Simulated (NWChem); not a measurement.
# Ionisation of tert-butylamine (C₄H₁₁N)

```xyz
16

C     -1.2939     0.8204     0.0000
C      0.0036    -0.0193     0.0000
C      0.8285     0.2971    -1.2595
C      0.8285     0.2971     1.2595
N     -0.2615    -1.4717     0.0000
H     -1.0881     1.9119     0.0000
H     -1.9082     0.5938     0.8971
H     -1.9082     0.5938    -0.8971
H      1.7429    -0.3281    -1.2865
H      1.1243     1.3651    -1.2900
H      0.2437     0.0848    -2.1798
H      1.7429    -0.3281     1.2865
H      0.2437     0.0848     2.1798
H      1.1243     1.3651     1.2900
H     -0.8435    -1.7061     0.8173
H     -0.8435    -1.7061    -0.8173
```
Charge 0, spin multiplicity 1.

The numbers come from NWChem runs, not from measurements. Structure: optimised with PBE/def2-SVP, held to Cs symmetry and with no frequency check, so it may be a saddle point. It is one conformer; others weren't searched.

Basis set: def2-SVP. −ε marks an orbital energy of the parent.

B3LYP has NWChem's definition, with VWN1-RPA local correlation.

**Question.** For the first vertical ionisation energy, −ε(HOMO) of HF gives 10.55 eV and −ε(HOMO) of PBE gives 5.10 eV. What do −ε(HOMO) of B3LYP, −ε(HOMO) of TPSS, G0W0@PBE give?

**Answer.** −ε(HOMO) of B3LYP: 6.40 eV; −ε(HOMO) of TPSS: 5.23 eV; G0W0@PBE: 8.20 eV.
